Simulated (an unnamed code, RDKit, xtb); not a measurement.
# Isomers of C5H9ClOS, a sample narrowed down, part 2 of 2

A sample of isomers of C5H9ClOS is drawn. Aim: find which of them has the lowest free energy at 298.15 K, then its properties. The sample is small against all isomers, and the most stable one of this formula need not be in it.

xtb, the unnamed code and PySCF; isolated molecules.

## (9) Energies at the top level

Single points at CCSD(T)/def2-SVP + MP2/def2-TZVPP - MP2/def2-SVP on the refined geometries decide the order.

c911d, CCSD(T)/def2-SVP:

input.yaml reads:

```yaml
crystal:
  periodic: [false, false, false]
  atoms:
    - symbol: C
      position_ang: [2.989985, -0.016878, 1.873640]
    - symbol: C
      position_ang: [1.993530, -0.610247, 0.931083]
    - symbol: C
      position_ang: [0.268348, 0.010291, -0.567790]
    - symbol: C
      position_ang: [-0.347570, 1.283769, -1.093489]
    - symbol: C
      position_ang: [-1.504961, 1.009347, -2.027907]
    - symbol: Cl
      position_ang: [0.911664, 2.249624, -1.945149]
    - symbol: O
      position_ang: [1.257268, 0.348072, 0.383615]
    - symbol: S
      position_ang: [1.825554, -2.206917, 0.618437]
    - symbol: H
      position_ang: [3.609351, 0.717700, 1.334908]
    - symbol: H
      position_ang: [2.461953, 0.531180, 2.670412]
    - symbol: H
      position_ang: [3.621059, -0.796054, 2.311960]
    - symbol: H
      position_ang: [-0.501712, -0.619104, -0.088453]
    - symbol: H
      position_ang: [0.717681, -0.585707, -1.379097]
    - symbol: H
      position_ang: [-0.665382, 1.907757, -0.245111]
    - symbol: H
      position_ang: [-1.919955, 1.950070, -2.413338]
    - symbol: H
      position_ang: [-1.179450, 0.400705, -2.884661]
    - symbol: H
      position_ang: [-2.303959, 0.468244, -1.496800]
basis:
  gaussian: {orbitals: def2-SVP}
correlation: {method: ccsd_t, frozen_orbitals: {H: 0, Cl: 5, S: 5, O: 1, C: 1}}
```

Launch:

```console
$ dft run input.yaml --threads 4 --pin off --max-ram 7830MiB --events-out events.jsonl --progress --plain --runs-dir runs
```

The program printed, cut to the lines that bear on the results:

```text
Warning: RAYON_NUM_THREADS=4 ignored (pool sized by the plan → 4); use --threads N
Functional definition: HF
  name "HF"
[...]
1646 factors; integrals over basis functions are off by at most 1.2e-3 eV
[...]
mean field -30639.85770669 eV, -1125.9940022792 hartree, gradient 2.1e-6 eV, S^2 0.000000; 0 other end points of the search recorded, 0 dependent functions left out
16 core orbitals not correlated: weight in the atoms' cores, before any rotation towards them, 1.000 or more for the frozen orbitals, at most 0.000 for the correlated occupied ones
reference -30639.85770669 eV, -1125.9940022792 hartree; 24, 24 occupied and 125, 125 virtual orbitals, 1646 factors
second order -31.10222545 eV of doubles, -0.00000000 eV of singles
cycle   1  -32.18328138 eV  change    -1.1e0 eV  update   1.4e-1
[...]
cycle  10  -33.23761780 eV  change    1.4e-5 eV  update   3.0e-5
perturbative correction -1.10344780 eV, -0.0405509586 hartree
Total energy: -30674.19877228 eV, -1127.2560131625 hartree
```

Wall time 57 s (4 threads of Arm Neoverse V2, shared host); peak memory 1.8 GiB.

## (10) c911d at MP2/def2-TZVPP

input.yaml reads:

```yaml
crystal:
  periodic: [false, false, false]
  atoms:
    - {symbol: C, position_ang: [2.989985, -0.016878, 1.873640]}
    - {symbol: C, position_ang: [1.993530, -0.610247, 0.931083]}
    - {symbol: C, position_ang: [0.268348, 0.010291, -0.567790]}
    - {symbol: C, position_ang: [-0.347570, 1.283769, -1.093489]}
    - {symbol: C, position_ang: [-1.504961, 1.009347, -2.027907]}
    - {symbol: Cl, position_ang: [0.911664, 2.249624, -1.945149]}
    - {symbol: O, position_ang: [1.257268, 0.348072, 0.383615]}
    - {symbol: S, position_ang: [1.825554, -2.206917, 0.618437]}
    - {symbol: H, position_ang: [3.609351, 0.717700, 1.334908]}
    - {symbol: H, position_ang: [2.461953, 0.531180, 2.670412]}
    - {symbol: H, position_ang: [3.621059, -0.796054, 2.311960]}
    - {symbol: H, position_ang: [-0.501712, -0.619104, -0.088453]}
    - {symbol: H, position_ang: [0.717681, -0.585707, -1.379097]}
    - {symbol: H, position_ang: [-0.665382, 1.907757, -0.245111]}
    - {symbol: H, position_ang: [-1.919955, 1.950070, -2.413338]}
    - {symbol: H, position_ang: [-1.179450, 0.400705, -2.884661]}
    - {symbol: H, position_ang: [-2.303959, 0.468244, -1.496800]}
basis:
  gaussian:
    orbitals: def2-TZVPP
correlation:
  method: mp2
  frozen_orbitals: {H: 0, Cl: 5, S: 5, O: 1, C: 1}
```

Launch:

```console
$ dft run input.yaml --threads 4 --pin off --max-ram 7830MiB --events-out events.jsonl --progress --plain --runs-dir runs
```

The program printed:

```text
Warning: RAYON_NUM_THREADS=4 ignored (pool sized by the plan → 4); use --threads N
Functional definition: HF
  name "HF"
  exchange = exact_x
  correlation = 0
2347 factors; integrals over basis functions are off by at most 8.6e-4 eV
mean field evaluation 1: about -30651.3914 eV, gradient 3.9e1 eV
mean field evaluation 2: about -30651.8666 eV, gradient 3.9e1 eV
mean field evaluation 4: about -30656.1354 eV, gradient 5.5e0 eV
mean field evaluation 8: about -30656.2271 eV, gradient 3.9e-1 eV
mean field evaluation 16: about -30656.2281 eV, gradient 1.7e-6 eV
mean field -30656.22809764 eV, -1126.5956030507 hartree, gradient 1.7e-6 eV, S^2 0.000000; 0 other end points of the search recorded, 0 dependent functions left out
16 core orbitals not correlated: weight in the atoms' cores, before any rotation towards them, 1.000 or more for the frozen orbitals, at most 0.000 for the correlated occupied ones
reference -30656.22809764 eV, -1126.5956030507 hartree; 24, 24 occupied and 356, 356 virtual orbitals, 2347 factors
second order -39.28838988 eV of doubles, -0.00000000 eV of singles
Total energy: -30695.51648752 eV, -1128.0394247481 hartree
```

Wall time 13 s (4 threads of Arm Neoverse V2, shared host); peak memory 1.6 GiB.

## (11) c576d at CCSD(T)/def2-SVP

input.yaml reads:

```yaml
basis:
  gaussian: {orbitals: def2-SVP}
crystal:
  periodic: [false, false, false]
  atoms:
    - {symbol: C, position_ang: [-2.743119, 0.460094, -0.861882]}
    - {symbol: C, position_ang: [-0.486866, -0.199696, -1.112721]}
    - {symbol: C, position_ang: [0.552934, -1.099245, -0.491037]}
    - {symbol: C, position_ang: [1.006925, -0.500767, 0.842455]}
    - {symbol: C, position_ang: [1.710146, -1.357523, -1.443334]}
    - {symbol: Cl, position_ang: [2.810223, -2.606150, -0.785795]}
    - {symbol: O, position_ang: [-1.640217, -0.341589, -0.480940]}
    - {symbol: S, position_ang: [-0.219988, 0.842107, -2.347461]}
    - {symbol: H, position_ang: [-3.570013, 0.165748, -0.205189]}
    - {symbol: H, position_ang: [-2.505173, 1.527444, -0.738500]}
    - {symbol: H, position_ang: [-2.999897, 0.285753, -1.917558]}
    - {symbol: H, position_ang: [0.050078, -2.060272, -0.286557]}
    - {symbol: H, position_ang: [1.748656, -1.161712, 1.311781]}
    - {symbol: H, position_ang: [1.467651, 0.486109, 0.680997]}
    - {symbol: H, position_ang: [0.154374, -0.382471, 1.524959]}
    - {symbol: H, position_ang: [1.351812, -1.718791, -2.415421]}
    - {symbol: H, position_ang: [2.298776, -0.446769, -1.613305]}
correlation: {method: ccsd_t, frozen_orbitals: {H: 0, Cl: 5, S: 5, O: 1, C: 1}}
```

Launch:

```console
$ dft run input.yaml --threads 4 --pin off --max-ram 7830MiB --events-out events.jsonl --progress --plain --runs-dir runs
```

The program printed, cut to the lines that bear on the results:

```text
Warning: RAYON_NUM_THREADS=4 ignored (pool sized by the plan → 4); use --threads N
Functional definition: HF
  name "HF"
[...]
1651 factors; integrals over basis functions are off by at most 1.2e-3 eV
[...]
mean field -30639.67740108 eV, -1125.9873761706 hartree, gradient 2.2e-6 eV, S^2 0.000000; 0 other end points of the search recorded, 0 dependent functions left out
16 core orbitals not correlated: weight in the atoms' cores, before any rotation towards them, 1.000 or more for the frozen orbitals, at most 0.000 for the correlated occupied ones
reference -30639.67740108 eV, -1125.9873761706 hartree; 24, 24 occupied and 125, 125 virtual orbitals, 1651 factors
second order -31.23782264 eV of doubles, -0.00000000 eV of singles
cycle   1  -32.26293259 eV  change    -1.0e0 eV  update   1.4e-1
[...]
cycle  10  -33.32908580 eV  change    5.8e-8 eV  update   3.0e-5
perturbative correction -1.11950100 eV, -0.0411409029 hartree
Total energy: -30674.12598788 eV, -1127.2533383854 hartree
```

It took 59 s on 4 threads of Arm Neoverse V2, shared host; peak memory 1.8 GiB.

## (12) Putting it together

Energies in kcal/mol from c911d; G adds the thermal terms to the CCSD(T)/def2-SVP + MP2/def2-TZVPP - MP2/def2-SVP energy. The columns left of the relaxed level are at the tight-binding geometries.

```csv
label,SMILES,spin,GFN2-xTB,HF/STO-3G,r2SCAN-D4/def2-SVP,PBE0-D3(BJ)/def2-SVP,HF/def2-SVP,MP2/def2-SVP,CCSD(T)/def2-SVP + MP2/def2-TZVPP - MP2/def2-SVP,G,share at equilibrium,T1
c911d,CC(=S)OC[C@H](C)Cl,singlet,0.0,0.0,0.0,0.0,0.0,0.0,0.0,0.0,99.7 %,0.014
c576d,COC(=S)[C@H](C)CCl,singlet,1.8,3.2,3.2,2.3,4.2,1.0,2.4,3.7,0.2 %,0.014
c119c,CCC(=S)OCCCl,singlet,3.6,1.8,3.3,2.5,2.0,2.6,2.9,4.2,0.1 %,0.014
c008c,CCCOC(=S)CCl,singlet,4.4,1.8,5.5,4.5,5.2,4.5,5.2,6.5,< 0.1 %,0.014
```

Lowest found: c911d, `CC(=S)OC[C@H](C)Cl`, a singlet. Bond lengths: C1–C2 1.494 Å, C3–C4 1.509 Å, C4–C5 1.513 Å, C4–Cl6 1.801 Å, C2–O7 1.327 Å, C3–O7 1.413 Å, C2–S8 1.636 Å, C1–H9 1.102 Å, C1–H10 1.102 Å, C1–H11 1.094 Å, C3–H12 1.104 Å, C3–H13 1.102 Å, C4–H14 1.100 Å, C5–H15 1.098 Å, C5–H16 1.100 Å, C5–H17 1.101 Å. Some angles: C1–C2–O7 110.1°, C1–C2–S8 125.2°, O7–C2–S8 124.7°, C3–C4–C5 112.0°, C3–C4–Cl6 109.4°, C5–C4–Cl6 109.9°, C4–C3–O7 108.6°, C2–O7–C3 119.6°, C2–C1–H9 109.3°, C2–C1–H10 109.5°.

```xyz
17

C     2.9900   -0.0169    1.8736
C     1.9935   -0.6102    0.9311
C     0.2683    0.0103   -0.5678
C    -0.3476    1.2838   -1.0935
C    -1.5050    1.0093   -2.0279
Cl    0.9117    2.2496   -1.9451
O     1.2573    0.3481    0.3836
S     1.8256   -2.2069    0.6184
H     3.6094    0.7177    1.3349
H     2.4620    0.5312    2.6704
H     3.6211   -0.7961    2.3120
H    -0.5017   -0.6191   -0.0885
H     0.7177   -0.5857   -1.3791
H    -0.6654    1.9078   -0.2451
H    -1.9200    1.9501   -2.4133
H    -1.1795    0.4007   -2.8847
H    -2.3040    0.4682   -1.4968
```

## (13) Outcome

The summary covers parts 1 to 2.

| quantity | value |
| --- | --- |
| lowest structure found | CC(=S)OC[C@H](C)Cl, singlet |
| next finalist | COC(=S)[C@H](C)CCl, singlet, 3.7 kcal/mol higher in G |
| share at equilibrium, among the finalists | 99.7 % |
| funnel | 50 starts, 50 minima at GFN2-xTB, 19 screening runs, 4 relaxed, 4 ranked |

**Reading.** The lowest structure found is `CC(=S)OC[C@H](C)Cl`. Among the finalists first place is clear (3.7 kcal/mol); structures outside the list aren't covered. GFN2-xTB, HF/STO-3G, r2SCAN-D4/def2-SVP, PBE0-D3(BJ)/def2-SVP, HF/def2-SVP and MP2/def2-SVP already put its bonding pattern lowest among the structures in one piece. 24 minima inside the window were never screened. The search is not exhaustive (a finite list of starts, one conformer a finalist), so a lower isomer can't be ruled out. Only 14 drawn patterns were tried, so whole families of isomers are missing, and the result ranks this sample alone.
